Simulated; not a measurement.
# H₂ on a two-dimensional sheet of Te₂Mo of the 1H type: a line through an energy map, part 2 of 3

How does the energy of H₂ on a two-dimensional sheet of Te₂Mo of the 1H type (12 atoms of substrate and one adsorbate in a 2 × 2 cell) vary with height of the H2 axis above the plane of Te5, at distance H13-H14 = 1.495 Å?

DFT PBE+D3(BJ), scalar-relativistic, plane waves, PAW. The steps go on from the part before.

## 6. A run with other settings

The input, input.yaml:

```yaml
crystal:
  lattice:
    - [3.70887634, 0.0, 0.0]
    - [-1.85443817, 3.21198113, 0.0]
    - [0.0, 0.0, 11.44794359]
  atoms:
    - { symbol: Mo, position: [0.0, 0.0, 0.2688768311] }
    - { symbol: Mo, position: [0.0, 0.5, 0.2688768311] }
    - { symbol: Mo, position: [0.5, 0.0, 0.2688768311] }
    - { symbol: Mo, position: [0.5, 0.5, 0.2688768311] }
    - { symbol: Te, position: [0.1666666667, 0.3333333333, 0.352855127] }
    - { symbol: Te, position: [0.1666666667, 0.8333333333, 0.352855127] }
    - { symbol: Te, position: [0.6666666667, 0.3333333333, 0.352855127] }
    - { symbol: Te, position: [0.6666666667, 0.8333333333, 0.352855127] }
    - { symbol: Te, position: [0.1666666667, 0.3333333333, 0.1848985352] }
    - { symbol: Te, position: [0.1666666667, 0.8333333333, 0.1848985352] }
    - { symbol: Te, position: [0.6666666667, 0.3333333333, 0.1848985352] }
    - { symbol: Te, position: [0.6666666667, 0.8333333333, 0.1848985352] }
    - { symbol: H, position: [0.8100144703, 0.8333333333, 0.4180318606] }
    - { symbol: H, position: [1.023318863, 0.8333333333, 0.4180318606] }
basis:
  ecutwfc: 420
kpoints:
  mp_grid: { grid: [6, 6, 1] }
hamiltonian:
  xc: pbe
  dispersion: d3bj
scf:
  occupations: { method: gaussian, width: 0.05 }
  max_iter: 60
output:
  forces: true
  eigenvalues: true
efield:
  axis: 3
  dipole_correction: true
  ramp_width: 0.04
```

Launch:

```bash
$ dft run input.yaml --threads 4 --pin off --max-ram 12288MiB --backend cpu --events-out ev --progress --plain --runs-dir out
```

Output (excerpt; [...] marks lines left out):

```text
Warning: RAYON_NUM_THREADS=4 ignored (pool sized by the plan → 4); use --threads N
[...]
Pseudopotentials: kind: paw
Pseudopotential: Mo, paw, valence charge 14, recommended cutoff 420 eV (normal), Mo.paw
Pseudopotential: Te, paw, valence charge 16, recommended cutoff 420 eV (normal), Te.paw
Pseudopotential: H, paw, valence charge 1, recommended cutoff 420 eV (normal), H.paw
Functional definition: PBE
[...]
Crystal: 14 atoms, lattice volume = 136.378 Å³
Basis set: ecut = 420 eV, 2667 PW (Γ), exchange–correlation on 50×50×160 points (8 copies of the dense FFT grid, shifted against one another)
[...]
WARN: efield: at this solve's end the planar-averaged density reaches 2.10e-3 e/Å³ inside the ramp window [0.6941, 0.9088] (bound 1e-5 e/Å³); the window's nearer edge stands 3.16 Å from this solve's nearest atom along the axis. Its work functions, free energy, forces, stress, dipole, [...]
Vacuum region:   at the solve's end the planar-averaged density reaches 2.10e-3 e/Å³ inside the ramp window [0.6941, 0.9088] (bound 1e-5 e/Å³)
[...]
--- Forces (eV/Å), atoms counted from 1 ---
  atom   1  Mo     0.00000000     0.14446102     0.77218378
  atom   2  Mo     0.38274227    -0.02410139    -1.09808988
  atom   3  Mo     0.00000000    -0.00659988     1.32267084
  atom   4  Mo    -0.38274227    -0.02410139    -1.09808988
  atom   5  Te     0.00000000     0.76529589   353.11811270
  atom   6  Te    50.23087944     0.48778145   278.96681150
  atom   7  Te     0.00000000    -0.49215640   352.52938231
  atom   8  Te   -50.23087944     0.48778145   278.96681150
[...]
--- Band table (eV; the first three rows and the last of 13) ---
[...]
```

Run time: 36 s. Hardware: 4 threads of Intel Xeon Platinum 8488C (Sapphire Rapids), shared host; peak memory 0.71 GiB.

## 7. Can this result be trusted?

The program finished normally, with warnings (vacuum below fermi, vacuum density over bound). It gives a largest force of 353.1 eV/Å, far from the sound run.

A unit slip has squeezed all distances to about half. The shortest distance in the input is 0.79 Å, between atoms 13 (H) and 14 (H).

Remedy: give the lengths in the unit that the input reads.

```tsv
run	ending	energy change	gap (eV)	force (eV/Å)	cycles	time
step 5	converged	0	0.35	2.28	13	35 s
altered	converged	+109.77 eV/atom	0.00	353.12	20	36 s
```

Changing the structure moves the energy by +109.77 eV/atom, and the gap on the mesh closes (it was 0.35 eV) and the largest force goes from 2.28 to 353.12 eV/Å. Cost: 20 SCF cycles against 13.

## 8. Point (1.495 Å, 1.73 Å)

The input, input.yaml:

```yaml
crystal:
  lattice:
    - [7.0087633048, 0.0, 0.0]
    - [-3.5043816524, 6.069767071, 0.0]
    - [0.0, 0.0, 21.6334866944]
  atoms:
    - { symbol: Mo, position: [0.0, 0.0, 0.2688768311] }
    - { symbol: Mo, position: [0.0, 0.5, 0.2688768311] }
    - { symbol: Mo, position: [0.5, 0.0, 0.2688768311] }
    - { symbol: Mo, position: [0.5, 0.5, 0.2688768311] }
    - { symbol: Te, position: [0.1666666667, 0.3333333333, 0.352855127] }
    - { symbol: Te, position: [0.1666666667, 0.8333333333, 0.352855127] }
    - { symbol: Te, position: [0.6666666667, 0.3333333333, 0.352855127] }
    - { symbol: Te, position: [0.6666666667, 0.8333333333, 0.352855127] }
    - { symbol: Te, position: [0.1666666667, 0.3333333333, 0.1848985352] }
    - { symbol: Te, position: [0.1666666667, 0.8333333333, 0.1848985352] }
    - { symbol: Te, position: [0.6666666667, 0.3333333333, 0.1848985352] }
    - { symbol: Te, position: [0.6666666667, 0.8333333333, 0.1848985352] }
    - { symbol: H, position: [0.8100144703, 0.8333333333, 0.4328237434] }
    - { symbol: H, position: [1.023318863, 0.8333333333, 0.4328237434] }
basis:
  ecutwfc: 420
kpoints:
  mp_grid: { grid: [6, 6, 1] }
hamiltonian:
  xc: pbe
  dispersion: d3bj
scf:
  occupations: { method: gaussian, width: 0.05 }
output:
  forces: true
  eigenvalues: true
efield:
  axis: 3
  dipole_correction: true
  ramp_width: 0.04
```

Launch:

```bash
$ dft run input.yaml --threads 4 --pin off --max-ram 12288MiB --backend cpu --events-out ev --progress --plain --runs-dir out
```

Output:

```text
Warning: RAYON_NUM_THREADS=4 ignored (pool sized by the plan → 4); use --threads N
[... 10 set-up lines as earlier in the session ...]
Crystal: 14 atoms, lattice volume = 920.322 Å³
Basis set: ecut = 420 eV, 18007 PW (Γ), exchange–correlation on 96×96×300 points (8 copies of the dense FFT grid, shifted against one another)
Bands: 112, of which v1, the nominal top of the filled ones, is band 93 counted from 1 (92 counted from 0)
[... 2 set-up lines as earlier in the session ...]
k-points: 13 of 36 (time reversal used)
[... 10 set-up lines as earlier in the session ...]
SCF iter   1: F=—  HF=-75700.873377 eV  |F-HF|=—  |Δ(HF+E_count)|=         —  Δρ=3.58e-3  dr2=1.78e-1  ethr=1.77e-3  p=-0.081 e·Å  D=-1.59e-2 V/Å  ΔV_dip=0.34 eV  dr2_dipole=6.67e-3  V_vac-E_F(+/−)=4.53/4.18 eV  ⟨swp⟩=9.1  Hψ=6279  notcnv=0  defer=5
efield: sawtooth ramp at fractional position 0.7889 (placed from the atoms, in the widest stretch of the axis that holds none; the zero of the levels goes with the place), width 0.0400; the density the first Hamiltonian is built on has a dipole p = -0.081 e·Å; the dipole correction subtracts the counter field D = -1.59e-2 V/Å, which shifts the + side's vacuum level by +0.34 eV against the − side's; the planar-averaged density in the ramp window peaks in size at 3.8e-5 e/Å³
preconditioner: auto → Resta (q_TF=auto, 2.090 Å⁻¹)  ε∞=3.2  [insulator: Δε(μ)=0.814 eV  Ē_g=7.111 eV  σ=0.050 eV  W_gap=1.00  n_scr=140 (ndim 8)  ℏωp=10.5 eV  f_vac=0.641  D(μ)=0.00/eV (n_scr^D=0)  ε∞_Penn≈3.2  vacuum switching on, ρ_ref=3.7e-3 e/Å³]
SCF iter   2: F=—  HF=-75700.865470 eV  |F-HF|=—  |Δ(HF+E_count)|=   7.91e-3  Δρ=2.14e-3  dr2=9.00e-2  ethr=9.56e-5  p=-0.045 e·Å  D=-8.89e-3 V/Å  ΔV_dip=0.19 eV  dr2_dipole=1.07e-2  V_vac-E_F(+/−)=4.43/4.23 eV  ⟨swp⟩=2.0  Hψ=2131  notcnv=0  defer=170
SCF iter   3: F=—  HF=-75700.874649 eV  |F-HF|=—  |Δ(HF+E_count)|=   9.18e-3  Δρ=2.09e-3  dr2=1.42e-1  ethr=4.84e-5  p=-0.093 e·Å  D=-1.84e-2 V/Å  ΔV_dip=0.40 eV  dr2_dipole=1.78e-2  V_vac-E_F(+/−)=4.43/4.04 eV  ⟨swp⟩=2.5  Hψ=1739  notcnv=0  defer=170
SCF iter   4: F=—  HF=-75700.867264 eV  |F-HF|=—  |Δ(HF+E_count)|=   7.39e-3  Δρ=1.06e-3  dr2=2.57e-2  ethr=4.84e-5  p=-0.066 e·Å  D=-1.30e-2 V/Å  ΔV_dip=0.28 eV  dr2_dipole=1.69e-4  V_vac-E_F(+/−)=4.36/4.07 eV  ⟨swp⟩=2.2  Hψ=1729  notcnv=0  defer=170
SCF iter   5: F=—  HF=-75700.866177 eV  |F-HF|=—  |Δ(HF+E_count)|=   1.09e-3  Δρ=4.16e-4  dr2=2.62e-3  ethr=1.38e-5  p=-0.060 e·Å  D=-1.19e-2 V/Å  ΔV_dip=0.26 eV  dr2_dipole=2.43e-5  V_vac-E_F(+/−)=4.34/4.09 eV  ⟨swp⟩=2.0  Hψ=1598  notcnv=0  defer=170
SCF iter   6: F=—  HF=-75700.866415 eV  |F-HF|=—  |Δ(HF+E_count)|=   2.38e-4  Δρ=1.40e-4  dr2=4.13e-4  ethr=1.41e-6  p=-0.059 e·Å  D=-1.17e-2 V/Å  ΔV_dip=0.25 eV  dr2_dipole=3.23e-5  V_vac-E_F(+/−)=4.32/4.07 eV  ⟨swp⟩=2.2  Hψ=1775  notcnv=0  defer=170
SCF iter   7: F=—  HF=-75700.866446 eV  |F-HF|=—  |Δ(HF+E_count)|=   3.15e-5  Δρ=1.04e-4  dr2=2.70e-4  ethr=2.22e-7  p=-0.057 e·Å  D=-1.12e-2 V/Å  ΔV_dip=0.24 eV  dr2_dipole=2.95e-6  V_vac-E_F(+/−)=4.31/4.06 eV  ⟨swp⟩=2.2  Hψ=1655  notcnv=0  defer=170
SCF iter   8: F=—  HF=-75700.866435 eV  |F-HF|=—  |Δ(HF+E_count)|=   1.09e-5  Δρ=5.36e-5  dr2=7.57e-5  ethr=1.45e-7  p=-0.056 e·Å  D=-1.10e-2 V/Å  ΔV_dip=0.24 eV  dr2_dipole=2.57e-6  V_vac-E_F(+/−)=4.30/4.06 eV  ⟨swp⟩=2.0  Hψ=1627  notcnv=0  defer=170
SCF iter   9: F=—  HF=-75700.866631 eV  |F-HF|=—  |Δ(HF+E_count)|=   1.96e-4  Δρ=3.10e-5  dr2=1.72e-5  ethr=4.07e-8  p=-0.056 e·Å  D=-1.10e-2 V/Å  ΔV_dip=0.24 eV  dr2_dipole=1.70e-8  V_vac-E_F(+/−)=4.30/4.06 eV  ⟨swp⟩=2.0  Hψ=1684  notcnv=0  defer=170
SCF iter  10: F=—  HF=-75700.866634 eV  |F-HF|=—  |Δ(HF+E_count)|=   2.67e-6  Δρ=1.17e-5  dr2=1.25e-6  ethr=9.27e-9  p=-0.056 e·Å  D=-1.10e-2 V/Å  ΔV_dip=0.24 eV  dr2_dipole=2.97e-8  V_vac-E_F(+/−)=4.30/4.06 eV  ⟨swp⟩=2.0  Hψ=1680  notcnv=0  defer=170
SCF iter  11: F=—  HF=-75700.866635 eV  |F-HF|=—  |Δ(HF+E_count)|=   5.34e-7  Δρ=3.18e-6  dr2=1.68e-7  ethr=6.70e-10  p=-0.056 e·Å  D=-1.09e-2 V/Å  ΔV_dip=0.24 eV  dr2_dipole=8.09e-9  V_vac-E_F(+/−)=4.30/4.06 eV  ⟨swp⟩=2.0  Hψ=1774  notcnv=0  defer=170
SCF iter  12: F=-75700.866635 eV  HF=-75700.866635 eV  |F-HF|=2.30e-9  |Δ(HF+E_count)|=   8.40e-8  Δρ=1.18e-6  dr2=2.87e-8  ethr=5.38e-11  p=-0.056 e·Å  D=-1.09e-2 V/Å  ΔV_dip=0.24 eV  dr2_dipole=2.18e-9  V_vac-E_F(+/−)=4.30/4.06 eV  ⟨swp⟩=16.4  Hψ=7047  notcnv=0
SCF 1 converged in 12 iterations: F = -75700.866635 eV  dr2 = 2.87e-8
SCF converged after 12 iterations
Free energy (F): -75700.866635 eV
Harris-Foulkes:  -75700.866635 eV  (|F-HF|=2.30e-9)
Internal energy: -75700.866635 eV  (E = F + TS)
E sigma→0 (E₀):  -75700.866635 eV
Fermi energy:    1.503204 eV
Dipole field:    D = -0.010902 V/Å  (p = -0.055446 e·Å, saw-weighted, corrected)
Work function:   Φ+ = 4.2960 eV   Φ− = 4.0602 eV
Levels:          The Fermi level and band energies are counted from a zero that moves with the ramp; work functions are not
--- Per-component energies (eV) ---
  E_band       = -4432.477027
  E_kinetic    = 3242.384523
  E_local      = -157410.792720  (includes V_loc(G=0)·N_el)
  E_nonlocal   = -1902.389159
  E_hartree    = 78518.214771
  E_xc         = -1747.368349
  E_vxc        = -1774.142357  (∫ρ·V_xc dr)
  E_paw        = -50109.041599  (= ΣΔE_a)
  E_vpaw       = -3622.281039  (= ΣTr[D̂ρ^β])
  E_aug_tail   = -0.003218  (compensation charges beyond the density's cutoff)
  E_efield     = 0.000302  (sawtooth field / dipole correction)
  E_vefield    = -1.676044  (∫n·V_field dr)
  E_ewald      = 53713.105184
  E_disp       = -4.976368  (pairwise vdW)
  E_smearing   = -0.000000  (= −TS)
  E_closure    = 0.000000  (closes the sum)
  Σ components = -75700.866635   (vs F -75700.866635, Δ=0.00e0)
--- Forces (eV/Å), atoms counted from 1 ---
  atom   1  Mo     0.00000000    -0.29005336     0.52709055
  atom   2  Mo    -0.08384856     0.01859899     0.02171085
  atom   3  Mo    -0.00000000     0.21828188    -0.64678763
  atom   4  Mo     0.08384856     0.01859899     0.02171085
  atom   5  Te     0.00000000     0.02582268     0.10082584
  atom   6  Te     0.36868792    -0.05860556    -0.25834669
  atom   7  Te     0.00000000    -0.04910343     0.13742420
  atom   8  Te    -0.36868792    -0.05860556    -0.25834669
  atom   9  Te    -0.00000000     0.01312917    -0.04310356
  atom  10  Te    -0.00799732     0.03372105    -0.00008476
  atom  11  Te     0.00000000     0.01022688     0.04388661
  atom  12  Te     0.00799732     0.03372105    -0.00008476
  atom  13  H      2.16010318     0.04213007     0.17704987
  atom  14  H     -2.16010318     0.04213007     0.17704987
  max |Σ_I F_I| component: 7.04e-6 eV/Å
--- Band table (eV; the first three rows and the last of 13) ---
  k-point 0: bands = ["-59.9445", "-59.9349", "-59.9314", "-59.8214", "-36.0710", "-36.0614", "-36.0444", "-36.0396", "-36.0245", "-36.0072", "-36.0005", "-35.9969", "-35.9860", "-35.9817", "-35.8280", "-35.8268", "-35.8209", "-35.8165", "-35.8165", "-35.8048", "-35.8004", "-35.7952", "-35.7928", "-35.7925", "-35.7892", "-35.7868", "-35.7644", "-35.7626", "-35.7580", "-35.7560", "-35.7533", "-35.7483", "-35.7432", "-35.7423", "-35.7411", "-35.7389", "-35.7320", "-35.7315", "-35.7261", "-35.7167", "-35.7119", "-35.7067", "-35.7046", "-35.6934", "-34.1147", "-34.0944", "-34.0747", "-34.0676", "-34.0539", "-34.0510", "-33.9746", "-33.9705", "-33.9640", "-33.9543", "-33.8884", "-33.8784", "-12.0851", "-11.1764", "-10.1473", "-10.0216", "-9.8994", "-9.7315", "-9.7116", "-9.6430", "-5.3930", "-4.8269", "-4.8160", "-4.6551", "-4.1045", "-4.0093", "-3.9914", "-3.1672", "-3.1215", "-2.6306", "-2.2062", "-1.6702", "-1.5843", "-1.5502", "-1.4893", "-1.0665", "-1.0068", "-0.8906", "-0.8884", "-0.3138", "-0.2531", "-0.1097", "-0.1055", "-0.0644", "0.0104", "0.4281", "0.4440", "0.4443", "1.1264", "2.1907", "2.2193", "2.2332", "2.4968", "2.5008", "2.6474", "2.9542", "3.8584", "3.8859", "3.9990", "4.1121", "4.1165", "4.1602", "4.3548", "4.3763", "4.4269", "4.6438", "4.6661", "4.7012"]
  k-point 1: bands = ["-59.9441", "-59.9352", "-59.9314", "-59.8214", "-36.0709", "-36.0613", "-36.0443", "-36.0395", "-36.0244", "-36.0072", "-36.0004", "-35.9968", "-35.9860", "-35.9816", "-35.8269", "-35.8259", "-35.8201", "-35.8163", "-35.8151", "-35.8055", "-35.8008", "-35.7960", "-35.7935", "-35.7929", "-35.7902", "-35.7876", "-35.7643", "-35.7622", "-35.7581", "-35.7563", "-35.7530", "-35.7483", "-35.7438", "-35.7415", "-35.7414", "-35.7392", "-35.7320", "-35.7318", "-35.7258", "-35.7168", "-35.7121", "-35.7068", "-35.7048", "-35.6935", "-34.1101", "-34.0882", "-34.0697", "-34.0616", "-34.0570", "-34.0509", "-33.9781", "-33.9759", "-33.9641", "-33.9577", "-33.8899", "-33.8834", "-11.9886", "-11.1097", "-10.2227", "-10.1611", "-9.9185", "-9.8529", "-9.7392", "-9.6491", "-5.3043", "-4.6480", "-4.5386", "-4.4855", "-4.0022", "-3.9151", "-3.7395", "-3.1678", "-3.1145", "-2.6094", "-2.2139", "-1.7840", "-1.6838", "-1.5753", "-1.4172", "-1.1391", "-1.0994", "-0.9553", "-0.8110", "-0.6041", "-0.5339", "-0.4259", "-0.2515", "-0.1374", "0.0365", "0.3223", "0.4242", "0.4272", "1.1182", "2.1349", "2.2591", "2.2856", "2.3817", "2.4746", "2.6317", "3.0427", "3.4453", "3.5813", "3.7864", "3.7922", "3.9738", "3.9821", "3.9894", "4.2162", "4.3470", "4.9047", "4.9182", "5.1809"]
  k-point 2: bands = ["-59.9434", "-59.9359", "-59.9314", "-59.8214", "-36.0707", "-36.0612", "-36.0442", "-36.0394", "-36.0242", "-36.0070", "-36.0002", "-35.9967", "-35.9859", "-35.9814", "-35.8245", "-35.8238", "-35.8190", "-35.8151", "-35.8113", "-35.8072", "-35.8021", "-35.7980", "-35.7952", "-35.7943", "-35.7920", "-35.7889", "-35.7639", "-35.7617", "-35.7576", "-35.7570", "-35.7527", "-35.7478", "-35.7450", "-35.7426", "-35.7402", "-35.7396", "-35.7325", "-35.7320", "-35.7251", "-35.7170", "-35.7125", "-35.7069", "-35.7052", "-35.6938", "-34.0987", "-34.0745", "-34.0657", "-34.0582", "-34.0502", "-34.0440", "-33.9928", "-33.9882", "-33.9646", "-33.9632", "-33.8937", "-33.8929", "-11.7114", "-10.9403", "-10.6654", "-10.1884", "-10.1829", "-9.9528", "-9.7541", "-9.6605", "-5.1218", "-4.2294", "-4.1602", "-3.7988", "-3.7336", "-3.6780", "-3.2459", "-3.1021", "-3.0051", "-2.5358", "-2.2986", "-2.1040", "-1.9678", "-1.7073", "-1.6301", "-1.4142", "-1.3109", "-1.2960", "-1.1469", "-0.8239", "-0.6005", "-0.5542", "-0.5109", "-0.2641", "0.0140", "0.0876", "0.3739", "0.3956", "1.0058", "1.9597", "2.1701", "2.3411", "2.3993", "2.5393", "2.5999", "2.7335", "2.9358", "2.9708", "3.1599", "3.1834", "3.5873", "3.6813", "4.1520", "4.3474", "4.3914", "5.3544", "5.4128", "5.5480"]
  k-point 12: bands = ["-59.9435", "-59.9339", "-59.9333", "-59.8214", "-36.0671", "-36.0642", "-36.0424", "-36.0413", "-36.0184", "-36.0126", "-35.9999", "-35.9979", "-35.9847", "-35.9830", "-35.8237", "-35.8223", "-35.8164", "-35.8145", "-35.8102", "-35.8025", "-35.7997", "-35.7989", "-35.7976", "-35.7965", "-35.7941", "-35.7935", "-35.7647", "-35.7618", "-35.7558", "-35.7539", "-35.7534", "-35.7520", "-35.7450", "-35.7431", "-35.7388", "-35.7376", "-35.7357", "-35.7315", "-35.7249", "-35.7154", "-35.7146", "-35.7070", "-35.7048", "-35.6944", "-34.0910", "-34.0720", "-34.0662", "-34.0546", "-34.0422", "-34.0303", "-34.0086", "-33.9943", "-33.9734", "-33.9600", "-33.9080", "-33.8860", "-11.4325", "-10.9658", "-10.7018", "-10.5160", "-10.3073", "-10.0151", "-9.7887", "-9.5267", "-4.7639", "-4.0831", "-3.8660", "-3.7466", "-3.6684", "-3.2632", "-3.1089", "-2.8940", "-2.6864", "-2.6470", "-2.4846", "-2.3199", "-2.1647", "-2.1182", "-2.0267", "-1.5925", "-1.4217", "-1.2399", "-1.1223", "-0.9706", "-0.6067", "-0.5090", "-0.4832", "-0.3116", "-0.0016", "0.0808", "0.2676", "0.4239", "0.7298", "1.9811", "2.0515", "2.1320", "2.4264", "2.4895", "2.5792", "2.6532", "2.7835", "2.8701", "2.9301", "2.9767", "3.3872", "3.8021", "4.1702", "4.3304", "4.5595", "5.0264", "5.4849", "5.8203"]
```

Wall time 30 s (4 threads of Intel Xeon Platinum 8488C (Sapphire Rapids), shared host); peak memory 2.7 GiB.

This gives gap on the mesh 0.75 eV; ionisation potential 4.67 eV (top face), 4.44 eV (bottom face); electron affinity 3.92 eV (top face), 3.68 eV (bottom face); dipole along +c -0.055 e·Å per cell.

[end of part 2 of 3]
